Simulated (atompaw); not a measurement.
# A PAW (atompaw) potential for Be, from input to tests

Task: generate the file, and judge it by its logarithmic derivatives, its ghosts and its cutoff.

Program: atompaw 4.2.0.5. Reference atom: LDA (PW92), scalar-relativistic, spherical and spin-unpolarised. All values are calculated.

## Step 1: The design

The settings as typed:

| Quantity | Value |
| --- | --- |
| element | beryllium (Be, Z = 4) |
| type | PAW |
| frozen core | none |
| valence charge | 4 |
| reference configuration | 1s2 2s2 2p0 |
| partial waves | 1s (bound): rc 0.40 bohr; 2s (bound): rc 3.00 bohr; 2p (bound, empty): rc 3.00 bohr; 2p channel at 3.4 Ry: rc 3.00 bohr; 3d channel at 0.05 Ry: rc 3.00 bohr; 3d channel at 2.55 Ry: rc 3.00 bohr |
| local potential | troulliermartins scheme with l = 3 at 1 Ry, radius 2.00 bohr |
| core correction | not asked for |
| augmentation charge | sinc compensation charge, radius 2.70 bohr; PAW radius 3.00 bohr; waves and projectors: custom rrkj gramschmidtortho |

The nodes and maxima of the atom's own shells, from an earlier all-electron run, set the scale for the radii.

All-electron outer shells of the reference configuration (LDA (PW92), scalar-relativistic, ld1.x):

```json
{"shell": "1s", "level (eV)": "-104.95", "outermost node (bohr)": "–", "outermost maximum (bohr)": "0.27"}
{"shell": "2s", "level (eV)": "-5.60", "outermost node (bohr)": "0.60", "outermost maximum (bohr)": "2.04"}
{"shell": "2p", "level (eV)": "-2.10", "outermost node (bohr)": "–", "outermost maximum (bohr)": "2.28"}
```

## Step 2: Generation

Contents of Be.input:

```
Be 4
LDA-PW scalarrelativistic loggrid 1500 logderivrange -10 5 376
2 2 0 0 0 0
2 1 0
0 0 0
v
v
v
2
3.00 2.70 2.00 2.05
n
y
3.4
n
y
0.05
y
2.55
n
custom rrkj gramschmidtortho sinc
3 1 troulliermartins
0.40
3.00
3.00
3.00
3.00
3.00
PWSCFOUT
UPFDX 0.0125d0 UPFXMIN -7.d0 UPFZMESH 4.d0
END
```

The run is started by

```console
$ atompaw < Be.input > Be.log
```

Output in the file Be (summary file):

```text
 Completed calculations for Be (AE)

 Exchange-correlation type: LDA, Perdew-Wang correlation

 Radial integration grid is logarithmic 
 r0 =   1.7861479E-03 h =   7.1445917E-03   n =      1500 rmax =   8.0000000E+01

 Scalar relativistic calculation

 AEatom converged in  20 iterations
   nz     =   4.00
   delta  =       7.770526281868E-17

 All Electron Orbital energies:         
  n  l      occupancy      energy
  1  0      2.0000000E+00 -7.7134381E+00
  2  0      2.0000000E+00 -4.1160694E-01
  2  1      0.0000000E+00 -1.5434880E-01

 Total energy
   Total                    :      -28.89860262907553

 ---
 Completed calculations for Be (SC)

 Exchange-correlation type: LDA, Perdew-Wang correlation

 Radial integration grid is logarithmic 
 r0 =   1.7861479E-03 h =   7.1445917E-03   n =      1500 rmax =   8.0000000E+01

 Scalar relativistic calculation

 SCatom converged in   1 iterations
   nz     =   4.00
   delta  =       1.589678009569E-18

 Valence Electron Orbital energies:         
  n  l      occupancy      energy
   1  0      2.0000000E+00 -7.7134381E+00
   2  0      2.0000000E+00 -4.1160694E-01
   2  1      0.0000000E+00 -1.5434880E-01

 Total energy
   Total                    :      -28.89860262905019
   Valence                  :      -28.89860262905022

 PAW parameters: 
       lmax =            2
         rc =    3.0104459872666647     
        irc =         1041
   rc_shape =    2.7043247246753355     
    rc_vloc =    2.0028040522817441     
    rc_core =    2.0609184178010094     
   Vloc: Norm-conserving Troullier-Martins with l= 3;e=   1.0000E+00
   Projector type: RRKJ pseudization + Gram-Schmidt ortho.
   Sinc^2 compensation charge shape zeroed at   2.7043E+00

 Number of basis functions     6
 No.   n  nodes  l      Energy         Cp coeff         Occ
  1    1    0    0   -0.7713438E+01  0.1000000E+01  0.2000000E+01
  2    2    1    0   -0.4116069E+00  0.8512521E+00  0.2000000E+01
  3    2    0    1   -0.1543488E+00  0.1000000E+01  0.0000000E+00
  4  999    1    1    0.3400000E+01 -0.1438167E+01  0.0000000E+00
  5  999    0    2    0.5000000E-01  0.1000000E+01  0.0000000E+00
  6  999    1    2    0.2550000E+01 -0.8009930E+01  0.0000000E+00

 Eigenvalues of overlap operator (in the basis of projectors):
    1        1.00266159E-02
    2        4.28273838E-01
    3        5.47948593E-01
    4        1.44347914E+01
    5        1.45210437E+02
    6        2.23473118E+03

 Orbital leakage outside PAW augmentation regions
   orb  is_core?  %out_of_sphere
   1 0    F           0.00
   2 0    F          31.20
   2 1    F          46.75

 Summary of PAW energies
   Total valence energy     :    -28.89854066362442
   Smooth energy            :     11.30307575281783
   One center               :    -40.20161641644225
   Smooth kinetic           :     21.97463084297031
   Vloc energy              :     -9.08757231382051
   Smooth exch-corr         :     -4.83372942423383
   One-center xc            :     -0.19559523872092
```

It took 0.54 s on 1 thread of Intel Xeon 6975P-C, shared host.

All-electron and pseudo partial waves u(r) = r·R(r), from the program's wave files:

```csv
r (bohr),2s AE,2s PS
0.115,-0.2131,0.0688
0.231,-0.2550,0.1373
0.346,-0.2097,0.2034
0.462,-0.1225,0.2675
0.577,-0.0199,0.3277
0.692,0.0849,0.3838
0.808,0.1853,0.4358
0.923,0.2757,0.4823
1.038,0.3552,0.5233
1.154,0.4240,0.5589
1.269,0.4810,0.5884
1.385,0.5279,0.6124
1.500,0.5645,0.6305
1.615,0.5922,0.6432
1.731,0.6120,0.6508
1.846,0.6245,0.6537
1.962,0.6308,0.6523
2.077,0.6318,0.6472
2.192,0.6282,0.6388
2.308,0.6206,0.6276
2.423,0.6100,0.6142
2.538,0.5967,0.5990
2.654,0.5812,0.5822
2.769,0.5641,0.5645
2.885,0.5456,0.5457
3.000,0.5264,0.5264
```

## Step 3: Scattering by logarithmic derivatives

Taken from the files of the generation run. The phase is arctan(r·u′/u) with u = r·R, unwrapped, with energies in Ry. A pole is an energy at which the radial function vanishes at the test radius. The pseudo phase is shifted by a multiple of π to meet the all-electron one at the reference energy. Levels narrower than the energy grid can be missing from the poles. The last column is the largest difference on the grid between −1 and +1 Ry.

| channel | radius (bohr) | reference (Ry) | poles AE | poles PS | window around the reference with phases within 0.05 rad (Ry) | largest difference near zero (rad) |
| --- | --- | --- | --- | --- | --- | --- |
| s | 3.01 | -0.41 | 0.21, 4.60 | 0.20, 4.30 | below 1.4 | 0.012 |
| p | 3.01 | -0.15 | 0.46, 4.01 | 0.45, 4.01 | below 1.7 | 0.008 |
| d | 3.01 | 0.05 | 2.41 | 2.41 | below 4.0 | 0.003 |

Phases (rad) along the scan:

| E (Ry) | s AE | s PS | p AE | p PS |
| --- | --- | --- | --- | --- |
| -10.00 | 1.463 | 1.463 | 1.464 | 1.464 |
| -9.52 | 1.460 | 1.460 | 1.462 | 1.462 |
| -9.04 | 1.457 | 1.457 | 1.459 | 1.459 |
| -8.56 | 1.454 | 1.454 | 1.456 | 1.456 |
| -8.08 | 1.450 | 1.450 | 1.452 | 1.452 |
| -7.60 | 1.446 | 1.446 | 1.448 | 1.448 |
| -7.12 | 1.442 | 1.442 | 1.444 | 1.444 |
| -6.64 | 1.437 | 1.437 | 1.440 | 1.439 |
| -6.16 | 1.431 | 1.431 | 1.434 | 1.434 |
| -5.68 | 1.425 | 1.425 | 1.428 | 1.428 |
| -5.20 | 1.417 | 1.417 | 1.421 | 1.421 |
| -4.72 | 1.409 | 1.408 | 1.414 | 1.413 |
| -4.24 | 1.398 | 1.398 | 1.404 | 1.404 |
| -3.76 | 1.386 | 1.385 | 1.393 | 1.393 |
| -3.28 | 1.370 | 1.369 | 1.379 | 1.379 |
| -2.80 | 1.348 | 1.348 | 1.362 | 1.361 |
| -2.32 | 1.318 | 1.318 | 1.338 | 1.337 |
| -1.84 | 1.271 | 1.270 | 1.304 | 1.302 |
| -1.36 | 1.178 | 1.177 | 1.247 | 1.246 |
| -0.88 | 0.891 | 0.889 | 1.128 | 1.126 |
| -0.40 | -0.820 | -0.820 | 0.650 | 0.648 |
| 0.08 | -1.509 | -1.512 | -1.217 | -1.219 |
| 0.56 | -1.682 | -1.690 | -1.619 | -1.625 |
| 1.04 | -1.816 | -1.836 | -1.804 | -1.815 |
| 1.52 | -2.038 | -2.114 | -2.104 | -2.134 |
| 2.00 | -2.807 | -3.215 | -3.336 | -3.413 |
| 2.48 | -4.100 | -4.262 | -4.319 | -4.327 |
| 2.96 | -4.451 | -4.511 | -4.544 | -4.545 |
| 3.44 | -4.579 | -4.615 | -4.641 | -4.641 |
| 3.92 | -4.648 | -4.676 | -4.702 | -4.703 |
| 4.40 | -4.696 | -4.721 | -4.752 | -4.753 |
| 4.88 | -4.734 | -4.761 | -4.802 | -4.805 |

## Step 4: Plane-wave convergence, by spherical Bessel functions

A separate test, outside the generator: the pseudo-atom's Hamiltonian at the reference potential is diagonalised in spherical Bessel functions j_l(qr) that vanish at 20 bohr, with q² up to the cutoff.

All-electron valence levels (Ry): 1s -7.7134, 2s -0.4116, 2p -0.1543. The lowest levels of each channel (Ry) by cutoff; the last column sums, over occupied levels, occupation times the distance from the level at 400 Ry. A positive value at high cutoff is not a bound level.

```csv
cutoff (Ry),s #1,s #2,p #1,d #1,f #1,Σ f·Δε (mRy)
8,-0.4116,0.0045,-0.1542,0.0662,0.1140,14603.6
15,-0.4116,-0.2122,-0.1543,0.0662,0.1140,14603.6
25,-2.7226,-0.4116,-0.1543,0.0662,0.1140,9981.7
40,-4.9483,-0.4116,-0.1543,0.0662,0.1140,5530.2
55,-6.0120,-0.4116,-0.1543,0.0662,0.1140,3402.7
90,-7.0739,-0.4116,-0.1543,0.0662,0.1140,1278.9
120,-7.4120,-0.4116,-0.1543,0.0662,0.1140,602.9
180,-7.6504,-0.4116,-0.1543,0.0662,0.1140,126.0
260,-7.7066,-0.4116,-0.1543,0.0662,0.1140,13.6
300,-7.7118,-0.4116,-0.1543,0.0662,0.1140,3.2
400,-7.7134,-0.4116,-0.1543,0.0662,0.1140,0.0
```

The sum stays within 10 mRy from 300 Ry and within 1 mRy only somewhere over 300 Ry. The sum leaves out empty levels, which can need more. Ghost test: no level below the all-electron spectrum of its channel (s, p, d, f tested).

## Step 5: Summary of results

| quantity | value |
| --- | --- |
| cutoffs for 10 and 1 mRy, occupied levels | 300 Ry and over 300 Ry |
| bound ghosts | none found |
| largest phase difference near zero energy, channels read | 0.012 rad |
| lowest eigenvalue of the overlap (Bessel basis) | 0.331 (d) |
| share of valence orbitals outside the PAW sphere | 1s 0 %, 2s 31 %, 2p 47 % |
| UPF file | written |

What this shows: The potential is very hard: the looser tolerance needs 300 Ry. The tighter tolerance needs over 300 Ry, and converged work needs a cutoff nearer that. The slowest occupied level is 1s: taken alone it needs over 300 Ry to come within 1 mRy, against 6 Ry or less for 2s. No bound ghost shows below the valence levels. Near zero energy the phases of the channels with partial waves agree within 0.012 rad.
